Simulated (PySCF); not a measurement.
# Ds¹⁰³⁺: ionisation energy with spin-orbit coupling

Aim: the ionisation energy of darmstadtium from differences of total energies, at each level of theory, and how far each lands from the tabulated value where there is one.

Program: PySCF 2.14.0. Level of theory: two-component X2C-1e, generalised determinants. These are calculated values, not measurements, unless marked.

## Step 1: The atom as given

* Element: darmstadtium (Z = 110)
* Basis: an uncontracted even-tempered set (15 s from 120 bohr⁻², ratio 2.4; 14 p from 160 bohr⁻², ratio 2.4; 5 d from 510 bohr⁻², ratio 2.6; 4 f from 770 bohr⁻², ratio 2.6)
* Hamiltonian: two-component X2C-1e, Gaussian nucleus, no Breit or QED terms; spin-orbit coupling, run by run: off; screened by Boettger's factors
* Core shells frozen in the correlated runs: none (for Ds¹⁰³⁺)
* State 1: Ds¹⁰³⁺: [He] 2s2 2p3; 2p1/2 filled at m_j = -1/2, +1/2; 2p3/2 filled at m_j = +3/2
* Needed too, but not shown: Ds¹⁰⁴⁺ [He] 2s2 2p2 (3P)
* Methods: GHF, GMP2

The outer shells:

Ds103+ [He] 2s2 2p3
```
[He] core
2s [↑↓]
2p [↑ ][↑ ][↑ ]
```

A driver program built on PySCF's X2C-1e integrals ran all steps in one process from the settings above; there is no separate input file.

It was started by

```bash
> OMP_NUM_THREADS=1 python sorun3.py TASK.json OUT
```

The integrals over 110 functions and the set-up took 0.62 s of CPU time.

## Step 2: Ds¹⁰³⁺: the ladder of methods

#### GHF (spin-free)

Output:

```text
cycle= 1 E= -23412.9361998194  delta_E= -2.34e+04  |FDS-SDF|= 1.29
cycle= 2 E= -23412.9717515372  delta_E= -0.0356  |FDS-SDF|= 0.0176
cycle= 3 E= -23412.9717578130  delta_E= -6.28e-06  |FDS-SDF|= 0.0003
cycle= 4 E= -23412.9717578140  delta_E= -1.08e-09  |FDS-SDF|= 5.13e-06
```

Time after the integrals: 4.8 s (1 thread of Intel Xeon Platinum 8259CL at 2.50GHz, shared host).

Occupied spinors (without spin-orbit coupling the j labels only name the start):

```
spinor shell  electrons  mean energy (eV)  weight of the nominal j  rms radius (bohr)
       1s1/2          2         -197584.3                    1.000             0.0112
       2s1/2          2          -50054.9                    1.000             0.0449
       2p3/2          1          -41544.8                    1.000             0.0449
       2p1/2          2          -41544.8                    0.500             0.0449
```

M_J = 3/2, ⟨J²⟩ = 3.750, ⟨L²⟩ = 0.000, ⟨S²⟩ = 3.750.

#### GMP2 (spin-free)

This step left no log, only its results.

It took 1.8 s on 1 thread of Intel Xeon Platinum 8259CL at 2.50GHz, shared host, the integrals not counted.

With 7 electrons correlated and 18 very high virtual spinors dropped, the MP2 correlation energy is -0.37363 hartree. Largest pairs: 1s1/2-1s1/2 -0.1173, 2p1/2-2s1/2 -0.0755, 1s1/2-2s1/2 -0.0505, 2p3/2-2s1/2 -0.0377, 2p1/2-2p3/2 -0.0246.

At this charge the one-electron X2C treatment keeps the bare 1/r₁₂, with no two-electron picture change or Breit term, which inflates the 1s pair energies well beyond their four-component values.

#### GHF (screened spin-orbit)

Output:

```text
cycle= 1 E= -23907.0780749549  delta_E= -2.39e+04  |FDS-SDF|= 1.81
cycle= 2 E= -23907.1110028287  delta_E= -0.0329  |FDS-SDF|= 0.0362
cycle= 3 E= -23907.1110273354  delta_E= -2.45e-05  |FDS-SDF|= 0.00148
cycle= 4 E= -23907.1110273922  delta_E= -5.67e-08  |FDS-SDF|= 4.5e-05
cycle= 5 E= -23907.1110273922  delta_E= -5.09e-11  |FDS-SDF|= 2.62e-07
```

It took 9.3 s on 1 thread of Intel Xeon Platinum 8259CL at 2.50GHz, shared host, the integrals not counted.

Occupied spinors:

```
spinor shell  electrons  mean energy (eV)  weight of the nominal j  rms radius (bohr)
       1s1/2          2         -197201.2                    1.000             0.0112
       2s1/2          2          -49937.2                    1.000             0.0450
       2p1/2          2          -49318.9                    1.000             0.0366
       2p3/2          1          -39103.0                    1.000             0.0480
```

M_J = 3/2, ⟨J²⟩ = 3.750, ⟨L²⟩ = 2.714, ⟨S²⟩ = 1.485.

#### GMP2 (screened spin-orbit)

This step left no log, only its results.

Time after the integrals: 0.39 s (1 thread of Intel Xeon Platinum 8259CL at 2.50GHz, shared host).

With 7 electrons correlated and 18 very high virtual spinors dropped, the MP2 correlation energy is -0.44044 hartree. Largest pairs: 1s1/2-1s1/2 -0.1166, 2p1/2-2s1/2 -0.0685, 1s1/2-2s1/2 -0.0518, 2s1/2-2s1/2 -0.0451, 1s1/2-2p1/2 -0.0415.

## Step 3: The energy differences

Ionisation energy: Ds¹⁰³⁺ [He] 2s2 2p3 [2p1/2^2 2p3/2^1, M_J = 3/2] → Ds¹⁰⁴⁺ [He] 2s2 2p2 [2p1/2^2, M_J = 0].

```
                    method  value (eV)  less the reference (eV)
           GHF (spin-free)     41542.6                  +2442.6
          GMP2 (spin-free)     41543.5                  +2443.5
 GHF (screened spin-orbit)     39101.3                     +1.3
GMP2 (screened spin-orbit)     39102.4                     +2.4
```

Reference: 39100 ± 500 eV (theoretical estimate listed by NIST; NIST Atomic Spectra Database, ionization energies). For this ion Breit and QED terms and the two-electron picture change, all absent here, are large against electron correlation. The spin-free rows have the spin-orbit operator switched off.

The differences also use runs on Ds¹⁰⁴⁺ [He] 2s2 2p2 (3P), which are not shown here.

## Step 4: What came out

| quantity | value |
| --- | --- |
| ionisation energy, Ds¹⁰³⁺ | GHF (spin-free) 41542.6, GMP2 (screened spin-orbit) 39102.4 eV; reference 39100 ± 500 |

**Reading.** The methods span 2442.2 eV, from GHF (screened spin-orbit) (39101.3) to GMP2 (spin-free) (41543.5). The reference is uncertain or not like for like (spin-orbit coupling or other relativistic terms), so no ranking of close methods is drawn. Spin-orbit coupling moves the difference by -2441.169 eV at GMP2. All values hold for this basis alone; no basis-set limit was taken.
